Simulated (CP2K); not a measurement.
**MNDO run of C3H9BO (SMILES CC(C)BO)**

Aim: the energy difference between two shapes of C3H9BO at MNDO, from 2 runs. 

Program for the calculation: CP2K 2026.2.

2 further runs of the same task are left out: 2 set aside as unsound or not needed.

## (1) The system as given

C3H9BO has 14 atoms, charge 0, and is taken as a singlet. As SMILES, `CC(C)BO`. The shape is that of a PBE0-D4/def2-TZVP optimisation. This is one conformer, not always the lowest.

Bond lengths: C1–C2 1.530 Å, C2–C3 1.530 Å, C2–B4 1.574 Å, B4–O5 1.354 Å, C1–H6 1.093 Å, C1–H7 1.094 Å, C1–H8 1.094 Å, C2–H9 1.100 Å, C3–H10 1.094 Å, C3–H11 1.093 Å, C3–H12 1.094 Å, B4–H13 1.203 Å, O5–H14 0.962 Å. Some angles: C1–C2–C3 110.4°, C1–C2–B4 110.0°, C3–C2–B4 110.0°, C2–B4–O5 124.0°, C1–C2–H9 108.2°, C3–C2–H9 108.2°, B4–C2–H9 110.1°, C2–C1–H6 112.1°, C2–C1–H7 110.9°, C2–C1–H8 110.8°.

## (2) Energy and forces at MNDO

File mol.inp:

```
&GLOBAL
   PROJECT_NAME mol
   RUN_TYPE ENERGY_FORCE
   PRINT_LEVEL MEDIUM
&END GLOBAL

&FORCE_EVAL
   METHOD QS
   &DFT
      CHARGE 0
      MULTIPLICITY 1
      &QS
         METHOD MNDO
         EPS_DEFAULT 1.0E-10
         &SE
            &COULOMB
               CUTOFF [angstrom] 50
               RC_RANGE [angstrom] 0
            &END COULOMB
            &EXCHANGE
               CUTOFF [angstrom] 50
               RC_RANGE [angstrom] 0
            &END EXCHANGE
         &END SE
      &END QS
      &POISSON
         PERIODIC NONE
         POISSON_SOLVER ANALYTIC
      &END POISSON
      &SCF
         SCF_GUESS ATOMIC
         EPS_SCF 1.0E-06
         MAX_SCF 100
         ADDED_MOS 2
         &DIAGONALIZATION
            ALGORITHM STANDARD
         &END DIAGONALIZATION
         &MIXING
            METHOD DIRECT_P_MIXING
            ALPHA 0.4
         &END MIXING
      &END SCF
      &PRINT
         &MOMENTS
            PERIODIC F
            REFERENCE COM
            MAX_MOMENT 1
         &END MOMENTS
         &MO ON
            ENERGIES T
            OCCUPATION_NUMBERS T
            NDIGITS 6
            &EACH
               QS_SCF 0
            &END EACH
            ADD_LAST NUMERIC
         &END MO
         &HIRSHFELD OFF
         &END HIRSHFELD
      &END PRINT
   &END DFT
   &SUBSYS
      &CELL
         ABC [angstrom] 15.8 15.1 16.3
         PERIODIC NONE
      &END CELL
      &COORD
         C     -1.383500     0.565900     0.170300
         C      0.115400     0.259100     0.141100
         C      0.463600    -0.798100     1.191200
         B      0.532300    -0.247200    -1.289500
         O      1.431800     0.381000    -2.082400
         H     -1.656900     1.353200    -0.537300
         H     -1.696800     0.891300     1.167100
         H     -1.967000    -0.323600    -0.084600
         H      0.660000     1.182500     0.389200
         H      0.153200    -0.474900     2.189700
         H      1.536600    -1.004900     1.227700
         H     -0.046900    -1.741500     0.976600
         H      0.049600    -1.247300    -1.751100
         H      1.795300     1.175300    -1.679300
      &END COORD
      &TOPOLOGY
         &CENTER_COORDINATES
         &END CENTER_COORDINATES
      &END TOPOLOGY
   &END SUBSYS
   &PRINT
      &FORCES ON
      &END FORCES
   &END PRINT
&END FORCE_EVAL
```

Command:

```bash
$ OMP_NUM_THREADS=1 cp2k.psmp -i mol.inp -o mol.out
```

Log:

```text
CP2K| version string:                                       CP2K version 2026.2
[...]
 GLOBAL| Method name                                                        CP2K
[...]
 GLOBAL| Run type                                                   ENERGY_FORCE
[...]
                             - Atoms:                                         14
[...]
                             - Spherical basis functions:                     29
[...]
 Number of electrons:                                                         30
[...]
     1 P_Mix/Diag. 0.40E+00    0.0     0.83969283       -23.7933584096 -2.38E+01
[...]
    16 DIIS/Diag.  0.52E-06    0.0     0.00000088       -33.2993276226 -5.53E-11
  *** SCF run converged in    16 steps ***
  Core-core repulsion energy [eV]:                           2271.37184376210689
  Core Hamiltonian energy [eV]:                             -1393.08800412687151
  Two-electron integral energy [eV]:                        -3568.80925147604694
  Electronic energy [eV]:                                   -3177.49262986489475
  Total energy [eV]:                                         -906.12078610278797
  Atomic reference energy [eV]:                               901.87566993848964
  Heat of formation [kcal/mol]:                               -97.89471211494850
[...]
 SE_DIPOLE| Moment [Debye]         -0.32937108      -1.16872314      -0.96600515
 SE_DIPOLE| Derivative [a.u.]       0.00000000       0.00000000       0.00000000
 ENERGY| Total FORCE_EVAL ( QS ) energy [hartree]            -33.299327622564334
 FORCES| Atomic forces [hartree/bohr]
 FORCES|   Atom     x               y               z               |f|
 FORCES|      1  1.67248148E-03 -4.86954862E-04 -1.58244397E-03   2.35339080E-03
 FORCES|      2 -3.95841696E-03 -6.57743728E-03 -1.53723876E-03   7.82910269E-03
 FORCES|      3  4.59357521E-04  4.54843969E-04 -2.20687043E-03   2.29960202E-03
 FORCES|      4  5.34993162E-03 -1.09687077E-02 -2.46750904E-02   2.75280657E-02
 FORCES|      5 -6.53978973E-03  7.06210094E-03  2.14755506E-02   2.35338351E-02
 FORCES|      6 -2.16687008E-03  1.01650291E-02 -7.97282568E-03   1.30992020E-02
 FORCES|      7 -4.04896952E-03  5.35644003E-03  1.09760222E-02   1.28669603E-02
 FORCES|      8 -9.45798954E-03 -9.54230265E-03 -2.96303032E-03   1.37582213E-02
 FORCES|      9  6.12071286E-03  1.18552708E-02  4.79551946E-03   1.41777141E-02
 FORCES|     10 -1.94266923E-03  3.79593535E-03  1.20800641E-02   1.28105830E-02
 FORCES|     11  1.29982337E-02 -1.06756526E-03  4.35418986E-04   1.30492668E-02
 FORCES|     12 -5.07486281E-03 -1.27669029E-02 -5.42164719E-04   1.37492539E-02
 FORCES|     13  6.96262827E-03  1.28388652E-02  4.61680455E-03   1.53176217E-02
[...]
```

It took 0.28 s on 1 thread of Arm Neoverse V1, shared host.

## (3) The distorted shape

File calc.inp:

```
&GLOBAL
  PROJECT_NAME calc
  RUN_TYPE ENERGY_FORCE
  PRINT_LEVEL MEDIUM
&END GLOBAL
&FORCE_EVAL
  METHOD QUICKSTEP
  &DFT
    CHARGE 0
    MULTIPLICITY 1
    &QS
      METHOD MNDO
      EPS_DEFAULT 1.0E-10
      &SE
        &COULOMB
          CUTOFF [angstrom] 50
          RC_RANGE [angstrom] 0
        &END COULOMB
        &EXCHANGE
          CUTOFF [angstrom] 50
          RC_RANGE [angstrom] 0
        &END EXCHANGE
      &END SE
    &END QS
    # isolated system
    &POISSON
      PERIODIC NONE
      POISSON_SOLVER ANALYTIC
    &END POISSON
    &SCF
      SCF_GUESS ATOMIC
      EPS_SCF 1.0E-06
      MAX_SCF 100
      ADDED_MOS 2
      &DIAGONALIZATION
        ALGORITHM STANDARD
      &END DIAGONALIZATION
      &MIXING
        METHOD DIRECT_P_MIXING
        ALPHA 0.4
      &END MIXING
    &END SCF
    # extra output
    &PRINT
      &MOMENTS
        PERIODIC F
        REFERENCE COM
        MAX_MOMENT 1
      &END MOMENTS
      &MO ON
        ENERGIES T
        OCCUPATION_NUMBERS T
        NDIGITS 6
        &EACH
          QS_SCF 0
        &END EACH
        ADD_LAST NUMERIC
      &END MO
      &HIRSHFELD OFF
      &END HIRSHFELD
    &END PRINT
  &END DFT
  &SUBSYS
    &CELL
      ABC [angstrom] 15.9 14.9 16.2
      PERIODIC NONE
    &END CELL
    &COORD
      C     -1.395382     0.460182     0.151071
      C      0.213132     0.290374     0.049056
      C      0.474800    -0.899897     1.180473
      B      0.479296    -0.156662    -1.138212
      O      1.463006     0.372513    -2.095727
      H     -1.682257     1.236251    -0.772711
      H     -1.650842     0.967936     1.139221
      H     -2.087078    -0.381698     0.019114
      H      0.715398     1.166071     0.561199
      H      0.125134    -0.439530     2.092773
      H      1.553945    -0.967472     1.270307
      H     -0.076789    -1.686644     0.977378
      H      0.193016    -1.185244    -1.681261
      H      1.834416     1.246800    -1.544908
    &END COORD
    &TOPOLOGY
      &CENTER_COORDINATES
      &END CENTER_COORDINATES
    &END TOPOLOGY
  &END SUBSYS
  &PRINT
    &FORCES ON
    &END FORCES
  &END PRINT
&END FORCE_EVAL
```

Command:

```bash
$ OMP_NUM_THREADS=1 cp2k.psmp -i calc.inp > calc.out 2>&1
```

Log:

```text
CP2K| version string:                                       CP2K version 2026.2
[...]
 GLOBAL| Method name                                                        CP2K
[...]
 GLOBAL| Run type                                                   ENERGY_FORCE
[...]
                             - Atoms:                                         14
[...]
                             - Spherical basis functions:                     29
[...]
 Number of electrons:                                                         30
[...]
     1 P_Mix/Diag. 0.40E+00    0.0     0.83593944       -23.9124242636 -2.39E+01
[...]
    16 DIIS/Diag.  0.30E-06    0.0     0.00000080       -33.1548408833 -1.16E-11
  *** SCF run converged in    16 steps ***
  Core-core repulsion energy [eV]:                           2264.37810972871739
  Core Hamiltonian energy [eV]:                             -1389.51075838807992
  Two-electron integral energy [eV]:                        -3554.11290664024045
  Electronic energy [eV]:                                   -3166.56721170819992
  Total energy [eV]:                                         -902.18910197948298
  Atomic reference energy [eV]:                               901.87566993848964
  Heat of formation [kcal/mol]:                                -7.22791514604182
[...]
 SE_DIPOLE| Moment [Debye]          0.61094667      -0.69759698      -2.51046318
 SE_DIPOLE| Derivative [a.u.]       0.00000000       0.00000000       0.00000000
 ENERGY| Total FORCE_EVAL ( QS ) energy [hartree]            -33.154840883336270
 FORCES| Atomic forces [hartree/bohr]
 FORCES|   Atom     x               y               z               |f|
 FORCES|      1  5.13549426E-03  8.03481659E-02 -3.92651413E-02   8.95765170E-02
 FORCES|      2 -1.05102825E-01  3.73494323E-02  2.70811569E-01   2.92883066E-01
 FORCES|      3  4.75416992E-02  1.28104992E-01 -1.84486686E-02   1.37882035E-01
 FORCES|      4  1.39987067E-01 -7.63311347E-02 -3.10760506E-01   3.49277702E-01
 FORCES|      5 -2.36991858E-02  7.81423387E-02  1.33202669E-01   1.56239648E-01
 FORCES|      6  1.11230861E-02 -3.98518128E-02  5.52934151E-02   6.90597696E-02
 FORCES|      7  4.99256978E-03 -9.09517754E-03 -2.31012047E-02   2.53241716E-02
 FORCES|      8  1.07068900E-02 -7.96740435E-03 -2.85124177E-06   1.33460493E-02
 FORCES|      9 -7.78064360E-03 -1.28307263E-03 -1.54413419E-02   1.73383889E-02
 FORCES|     10 -6.70209044E-03  5.43277411E-03  2.76053596E-02   2.89221183E-02
 FORCES|     11  1.56156294E-02 -1.68198472E-02  3.92285340E-04   2.29544992E-02
 FORCES|     12 -4.91832046E-02 -9.87383904E-02 -2.26345996E-02   1.12608092E-01
 FORCES|     13 -1.72009862E-02  3.44124085E-03  1.39190879E-02   2.23932372E-02
[...]
```

Run time: 0.28 s. Hardware: 1 thread of Arm Neoverse V1, shared host.

## (4) What came out

Level: MNDO.

```
                                                  quantity           value
                                 first shape: total energy    -33.29933 Eh
                                first shape: dipole moment          1.55 D
                                  first shape: HOMO energy       -11.45 eV
                                  first shape: LUMO energy         1.79 eV
                                first shape: HOMO–LUMO gap        13.24 eV
    first shape: heat of formation at this unrelaxed shape  -97.9 kcal/mol
                     first shape: largest force on an atom      1.416 eV/Å
                             distorted shape: total energy    -33.15484 Eh
                            distorted shape: dipole moment          2.68 D
                              distorted shape: HOMO energy       -11.61 eV
                              distorted shape: LUMO energy         1.07 eV
                            distorted shape: HOMO–LUMO gap        12.68 eV
distorted shape: heat of formation at this unrelaxed shape   -7.2 kcal/mol
                 distorted shape: largest force on an atom     17.961 eV/Å
                    energy change with the atoms displaced        3.932 eV
```

**Reading.** With the atoms displaced the energy rises by 3.93 eV (379 kJ/mol). The first shape isn't relaxed at this level, so the change isn't measured from a minimum. The largest force (first shape) is 1.42 eV/Å: the shape isn't a stationary point for this species at this level.
